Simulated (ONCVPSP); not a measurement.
# Pseudopotential generation for magnesium: ONCV, PBE

Aim: build the potential from the settings below, then test how well it stands in for the atom: other configurations, scattering, ghost states and the plane-wave cutoff that it needs.

The numbers are computed with ONCVPSP 4.0.1.1 (patched build) (PBE, scalar-relativistic, spin-unpolarised reference atom).

### Step 1. Starting point

The settings as typed:

```
element                 : magnesium (Mg, Z = 12)
type                    : optimised norm-conserving Vanderbilt (ONCV)
frozen core             : [He]
valence charge          : 10
reference configuration : 2s2 2p6 3s2
partial waves           : 2s+3s: rc 1.20 bohr, ncon 3, nbas 6, qcut 10.8 1/bohr, 2 projectors; 2p: rc 0.90 bohr, ncon 5, nbas 8, qcut 13.8 1/bohr, 2 projectors, debl 3.9 Ha; d scattering state at 0.2 Ha: rc 1.15 bohr, ncon 4, nbas 8, qcut 9.8 1/bohr, 2 projectors, debl 2.1 Ha
local potential         : polynomial inside 0.70 bohr (lpopt 5, dvloc0 0 Ha)
core correction         : polynomial model core, fcfact 0.55
```

### Step 2. Generating the potential

Input file Mg.dat:

```
# ATOM AND REFERENCE CONFIGURATION
# atsym  z   nc   nv     iexc    psfile
  Mg 12.00    1    3        4      upf
#
#   n    l    f
    1    0    2.00
    2    0    2.00
    2    1    6.00
    3    0    2.00
#
# PSEUDOPOTENTIAL AND OPTIMIZATION
# lmax
    2
#
#   l,   rc,      ep,       ncon, nbas, qcut
    0    1.20    0.00    3    6   10.80
    1    0.90    0.00    5    8   13.80
    2    1.15    0.20    4    8    9.80
#
# LOCAL POTENTIAL
# lloc, lpopt,  rc(5),   dvloc0
    4    5    0.70    0.00
#
# VANDERBILT-KLEINMAN-BYLANDER PROJECTORs
# l, nproj, debl
    0    2    1.10
    1    2    3.90
    2    2    2.10
#
# MODEL CORE CHARGE
# icmod, fcfact, rcfact
    1    0.55    0.00
#
# LOG DERIVATIVE ANALYSIS
# epsh1, epsh2, depsh
   -4.00    5.00    0.02
#
# OUTPUT GRID
# rlmax, drl
    6.00    0.01
#
# TEST CONFIGURATIONS
# ncnf
    4
# nvcnf
#   n    l    f
    3
    2    0    2.00
    2    1    6.00
    3    0    1.00
#
    3
    2    0    2.00
    2    1    6.00
    3    0    0.00
#
    3
    2    0    2.00
    2    1    6.00
    3    0    1.50
#
    4
    2    0    2.00
    2    1    6.00
    3    0    1.00
    3    1    1.00
#
```

Command:

```bash
$ oncvpsp.x < Mg.dat > Mg.out
```

The output, Mg.out (without the consistency checks and plot data):

```text
ONCVPSP  (Optimized Norm-Conservinng Vanderbilt PSeudopotential)
scalar-relativistic version 4.0.1.1, modified

#   n    l    f        energy (Ha)
    1    0    2.00    -4.6291303E+01
    2    0    2.00    -2.9342667E+00
    2    1    6.00    -1.7130252E+00
    3    0    2.00    -1.7292380E-01

Reference configufation results
  iterations    25
  all-electron total energy (Ha)   -2.00279817D+02

Begin loop to  construct optimized pseudo wave functions
and semi-local pseudopoentials for all angular momenta

Calculating optimized projector #   1

 for l=   0

    Fraction of norm inside rc  0.931520
    Optimizing pswf for qcut=  10.79 a_B^-1,  ecut=  58.19 Ha
    Residual kinetic energy error=  1.61D-07 Ha

    Energy error per electron        Cutoff
         Ha          eV             Ha
         0.01000     0.27211       15.48
         0.00100     0.02721       20.48
         0.00010     0.00272       25.33
         0.00001     0.00027       41.86

Calculating optimized projector #   2

 for l=   0

    Fraction of norm inside rc  0.027593
    Optimizing pswf for qcut=  10.79 a_B^-1,  ecut=  58.19 Ha
    Residual kinetic energy error=  2.96D-08 Ha

    Energy error per electron        Cutoff
         Ha          eV             Ha
         0.01000     0.27211        9.40
         0.00100     0.02721       14.61
         0.00010     0.00272       19.80
         0.00001     0.00027       40.85

   Wellstate for l =  1  n =  4
     eigenvalue =   2.1870
     asymptotic potential =   2.6870
     half-point radius =  2.7241

Calculating optimized projector #   1

 for l=   1

    Fraction of norm inside rc  0.768659
    Optimizing pswf for qcut=  13.82 a_B^-1,  ecut=  95.49 Ha
    Residual kinetic energy error=  4.24D-04 Ha

    Energy error per electron        Cutoff
         Ha          eV             Ha
         0.01000     0.27211       73.36
         0.00100     0.02721       89.08
         0.00010     0.00272      194.22
         0.00001     0.00027      244.10

Calculating optimized projector #   2

 for l=   1

    Fraction of norm inside rc  0.046237
    Optimizing pswf for qcut=  13.82 a_B^-1,  ecut=  95.49 Ha
    Residual kinetic energy error=  2.13D-04 Ha

    Energy error per electron        Cutoff
         Ha          eV             Ha
         0.01000     0.27211       63.25
         0.00100     0.02721       83.70
         0.00010     0.00272      103.59
         0.00001     0.00027      246.18

   Wellstate for l =  2  n =  3
     eigenvalue =   0.2000
     asymptotic potential =   0.7000
     half-point radius =  7.4958

   Wellstate for l =  2  n =  4
     eigenvalue =   2.3000
     asymptotic potential =   2.8000
     half-point radius =  2.8565

Calculating optimized projector #   1

 for l=   2

    Fraction of norm inside rc  0.003977
    Optimizing pswf for qcut=   9.80 a_B^-1,  ecut=  48.00 Ha
    Residual kinetic energy error=  2.33D-07 Ha

    Energy error per electron        Cutoff
         Ha          eV             Ha
         0.01000     0.27211        2.09
         0.00100     0.02721        8.87
         0.00010     0.00272       21.32
         0.00001     0.00027       32.60

Calculating optimized projector #   2

 for l=   2

    Fraction of norm inside rc  0.121592
    Optimizing pswf for qcut=   9.80 a_B^-1,  ecut=  48.00 Ha
    Residual kinetic energy error=  2.92D-05 Ha

    Energy error per electron        Cutoff
         Ha          eV             Ha
         0.01000     0.27211       20.45
         0.00100     0.02721       33.21
         0.00010     0.00272       43.28
         0.00001     0.00027       54.06

Construct Vanderbilt / Kleinmman-Bylander projectors

B matrix Hermiticity error, ll=   0
   1   2    1.5115E-04

  Orthonormal projector coefficients  8.4291E+00  1.2863E+00

B matrix Hermiticity error, ll=   1
   1   2   -3.2516E-04

  Orthonormal projector coefficients -1.2665E+01 -3.6558E+00

B matrix Hermiticity error, ll=   2
   1   2    8.2610E-06

  Orthonormal projector coefficients -3.3255E+00 -1.4531E+00

Model core correction analysis
  based on d2Exc/dn_idn_j

d2excae - all-electron derivatives

   -6.846720D-02   -6.081162D-02   -2.028678D-03
   -6.081233D-02   -6.321744D-02   -1.921346D-03
   -2.027788D-03   -1.920449D-03   -9.462811D-05

d2excps - pseudofunction derivatives with no core correction

   -6.942335D-02   -6.403654D-02   -2.170870D-03
   -6.403751D-02   -6.502637D-02   -2.028301D-03
   -2.169924D-03   -2.027365D-03   -1.039183D-04

rms 2nd derivative error    1.668391E-03

Polynomial model core charge

d2excps - pseudofunction derivatives with core correction

   -6.333178D-02   -6.294584D-02   -1.849217D-03
   -6.294523D-02   -6.477689D-02   -1.964657D-03
   -1.848215D-03   -1.963712D-03   -8.704019D-05

rms 2nd derivative error    2.054177E-03

Pseudoatom total energy  -63.252803

Diagnostic tests using Vanderbilt-Kleinman-Bylander pseudopotentials
  1 or more projectors used as specified by nproj input data

   l    rcore       rmatch      e in        delta e   norm test  slope test

   0   1.2037094   1.2402566  -2.9342667   0.0000022   1.0001243   1.0001159
   0   1.2037094   1.2402566  -0.1729238   0.0000032   1.0000373   1.0000279

   1   0.9032721   0.9306974  -1.7130252  -0.0000273   1.0001128   1.0001423
   1   0.9032721   0.9306974   2.1869748   0.0000274   1.0002914   1.0002914

   2   1.1543454   1.1893939   0.2000000   0.0000188   1.0000610   1.0000610
   2   1.1543454   1.1893939   2.3000000   0.0000418   1.0001250   1.0001250

 Testing for bound ghosts
   n   l    E NL Schr. Eq   E Basis Diag.   E Cutoff

   1   0       -2.934264       -2.934246     88.15
   2   0       -0.172921        0.080050     88.15

   2   1       -1.713052       -1.709584    370.65

 Testing for highly-localized positive-energy ghosts
       l    <radius>/rc     E Basis Diag.   E Cutoff

Test configuration 0

   n   l     f        eae           eps        diff
   1   0  2.0000  -46.29130288
   2   0  2.0000   -2.93426666   -2.93426441    2.24D-06
   2   1  6.0000   -1.71302518   -1.71305246   -2.73D-05
   3   0  2.0000   -0.17292380   -0.17292057    3.22D-06

    Total energies and differences
      AE_ref= -2.00279817D+02  AE_tst= -2.00279817D+02  dif=  0.00D+00
      PS_ref= -6.32528027D+01  PS_tst= -6.32528027D+01  dif=  2.70D-13
      PSP excitation error= -2.70D-13

Test configuration 1

   n   l     f        eae           eps        diff
   1   0  2.0000  -46.63013699
   2   0  2.0000   -3.26756754   -3.26787983   -3.12D-04
   2   1  6.0000   -2.04605563   -2.04623126   -1.76D-04
   3   0  1.0000   -0.41813532   -0.41814278   -7.46D-06

    Total energies and differences
      AE_ref= -2.00279817D+02  AE_tst= -1.99987287D+02  dif=  2.93D-01
      PS_ref= -6.32528027D+01  PS_tst= -6.29602659D+01  dif=  2.93D-01
      PSP excitation error= -7.00D-06

Test configuration 2

   n   l     f        eae           eps        diff
   1   0  2.0000  -47.04686345
   2   0  2.0000   -3.67376858   -3.67471417   -9.46D-04
   2   1  6.0000   -2.45137639   -2.45193744   -5.61D-04

    Total energies and differences
      AE_ref= -2.00279817D+02  AE_tst= -1.99435128D+02  dif=  8.45D-01
      PS_ref= -6.32528027D+01  PS_tst= -6.24080710D+01  dif=  8.45D-01
      PSP excitation error= -4.31D-05

Test configuration 3

   n   l     f        eae           eps        diff
   1   0  2.0000  -46.45005748
   2   0  2.0000   -3.09087706   -3.09099540   -1.18D-04
   2   1  6.0000   -1.86953323   -1.86961511   -8.19D-05
   3   0  1.5000   -0.29104377   -0.29104296    8.12D-07

    Total energies and differences
      AE_ref= -2.00279817D+02  AE_tst= -2.00164272D+02  dif=  1.16D-01
      PS_ref= -6.32528027D+01  PS_tst= -6.31372567D+01  dif=  1.16D-01
      PSP excitation error= -1.65D-06

Test configuration 4

   n   l     f        eae           eps        diff
   1   0  2.0000  -46.36912626
   2   0  2.0000   -3.01051320   -3.01077091   -2.58D-04
   2   1  6.0000   -1.78881336   -1.78917166   -3.58D-04
   3   0  1.0000   -0.20841368   -0.20841416   -4.80D-07
   3   1  1.0000   -0.07609841   -0.07609906   -6.51D-07

    Total energies and differences
      AE_ref= -2.00279817D+02  AE_tst= -2.00151513D+02  dif=  1.28D-01
      PS_ref= -6.32528027D+01  PS_tst= -6.31244970D+01  dif=  1.28D-01
      PSP excitation error= -1.95D-06
```

Wall time 2.8 s (1 thread of AMD EPYC 9R45, shared host).

All-electron and pseudo partial waves u(r) = r·R(r), from the program's wave files:

```csv
r (bohr),2s AE,2s PS,2p AE,2p PS
0.060,-0.5565,0.2069,0.1355,0.0609
0.120,-0.3854,0.4065,0.3883,0.2285
0.180,0.0048,0.5920,0.6386,0.4639
0.240,0.4042,0.7575,0.8431,0.7180
0.300,0.7336,0.8978,0.9914,0.9443
0.360,0.9735,1.0099,1.0871,1.1102
0.420,1.1279,1.0917,1.1374,1.2014
0.480,1.2104,1.1428,1.1516,1.2222
0.540,1.2375,1.1648,1.1389,1.1928
0.600,1.2240,1.1604,1.1069,1.1371
0.660,1.1818,1.1331,1.0616,1.0735
0.720,1.1208,1.0873,1.0076,1.0105
0.780,1.0483,1.0275,0.9485,0.9488
0.840,0.9700,0.9585,0.8871,0.8870
0.900,0.8897,0.8842,0.8252,0.8251
0.960,0.8103,0.8081,0.7642,0.7641
1.020,0.7337,0.7330,0.7051,0.7050
1.080,0.6611,0.6609,0.6486,0.6485
1.140,0.5932,0.5931,0.5949,0.5949
1.200,0.5304,0.5303,0.5446,0.5445
1.260,0.4728,0.4728,0.4975,0.4974
1.320,0.4204,0.4203,0.4537,0.4536
1.380,0.3729,0.3729,0.4131,0.4130
1.440,0.3301,0.3301,0.3757,0.3756
1.500,0.2917,0.2917,0.3412,0.3412
1.560,0.2574,0.2573,0.3096,0.3095
```

Densities times 4π (e/bohr³); a dash where the program caps the true core:

```csv
r (bohr),pseudo valence,true core,model core
0.060,31.18,–,532.7
0.180,62.56,191.3,173.8
0.300,78.21,12.75,12.75
0.420,63.17,0.896,0.896
0.540,38.91,0.06678,0.06678
0.660,21.9,0.005072,0.005072
0.780,12.38,0.0004006,0.0004006
0.900,6.975,3.197e-05,3.197e-05
1.020,3.917,2.64e-06,2.64e-06
1.140,2.224,2.045e-07,2.045e-07
1.260,1.3,0,0
1.380,0.7957,0,0
1.500,0.5193,0,0
```

### Step 3. The configuration tests of the same run

Excitation and ionisation energies from 2s2 2p6 3s2, with the error of the potential.

| valence configuration | charge | ΔE all-electron (eV) | error AE − PS (meV) |
| --- | --- | --- | --- |
| 2s2 2p6 3s1 | +1 | 7.960 | -0.2 |
| 2s2 2p6 3s0 | +2 | 22.985 | -1.2 |
| 2s2 2p6 3s1.5 | +0.5 | 3.144 | 0.0 |
| 2s2 2p6 3s1 3p1 | 0 | 3.491 | -0.1 |

### Step 4. Does it scatter like the atom?

Taken from the files of the generation run. The phase is arctan(r·R′/R) of the radial function R, unwrapped, with energies in Ha. A pole is an energy at which the radial function vanishes at the test radius. The pseudo phase is shifted by a multiple of π to meet the all-electron one at the reference energy. Levels narrower than the energy grid can be missing from the poles. The last column is the largest difference on the grid between −0.5 and +0.5 Ha.

| channel | radius (bohr) | reference (Ha) | poles AE | poles PS | window around the reference with phases within 0.05 rad (Ha) | largest difference near zero (rad) |
| --- | --- | --- | --- | --- | --- | --- |
| s | 1.22 | -0.17 | -2.29 | -2.29 | the whole range | 0.000 |
| p | 0.91 | -1.71 | 0.27 | 0.27 | the whole range | 0.000 |
| d | 1.17 | 0.20 | none | none | the whole range | 0.000 |

Phases (rad) along the scan:

```csv
E (Ha),s AE,s PS,p AE,p PS
-3.98,0.375,0.375,0.377,0.377
-3.50,-0.540,-0.540,0.064,0.064
-3.02,-1.211,-1.211,-0.324,-0.324
-2.54,-1.486,-1.486,-0.698,-0.698
-2.06,-1.629,-1.629,-0.984,-0.984
-1.58,-1.726,-1.726,-1.185,-1.185
-1.10,-1.806,-1.806,-1.326,-1.326
-0.62,-1.883,-1.883,-1.431,-1.431
-0.14,-1.968,-1.968,-1.512,-1.512
0.34,-2.071,-2.071,-1.580,-1.580
0.82,-2.209,-2.209,-1.639,-1.639
1.30,-2.407,-2.407,-1.692,-1.692
1.78,-2.700,-2.700,-1.744,-1.744
2.26,-3.101,-3.102,-1.797,-1.797
2.74,-3.525,-3.526,-1.852,-1.852
3.22,-3.857,-3.859,-1.913,-1.913
3.70,-4.082,-4.083,-1.983,-1.983
4.18,-4.231,-4.233,-2.067,-2.067
4.66,-4.334,-4.336,-2.171,-2.171
```

### Step 5. Convergence and ghost test

From the same output: the cutoffs (Ha) at which the residual kinetic energy of the hardest occupied pseudo-wave falls to 1 and 0.1 mHa per electron are 89 Ha and 194 Ha.

The program's own ghost test: no bound ghost flagged; no localised positive-energy state flagged.

Cutoff (Ha) at which the first wave of each channel reaches a given error (Ha per electron):

```csv
error,s,p,d
1.0e-02,15.5,73.4,2.1
3.2e-03,18.3,81.2,4.6
1.0e-03,20.5,89.1,8.9
3.2e-04,22.6,100.4,14.4
1.0e-04,25.3,194.2,21.3
3.2e-05,35.8,225.3,27.4
1.0e-05,41.9,244.1,32.6
```

### Step 6. Outcome

| quantity | value |
| --- | --- |
| cutoffs for 1 and 0.1 mHa per electron, occupied waves | 89 Ha and 194 Ha |
| bound ghosts | none found |
| GHOST(+) flags | none at low energy |
| largest test error (AE − PS) | -1.2 meV, for 2s2 2p6 3s0 |
| largest phase difference near zero energy, channels read | 0.000 rad |
| rms error of d²Exc/dn², without and with the model core | 1.67 and 2.05 mHa |

The worst unpolarised test, 2s2 2p6 3s0, is off by 1.2 meV on 23.0 eV; by total energies transferability rates as very good. The potential is very hard: the looser tolerance needs 89 Ha. At the looser tolerance the 2p wave is the slowest; 2s needs 20 Ha. No bound ghost shows below the valence levels. Near zero energy the phases of the channels with partial waves agree within 0.001 rad. These are tests on the free atom; a crystal test is still owed.
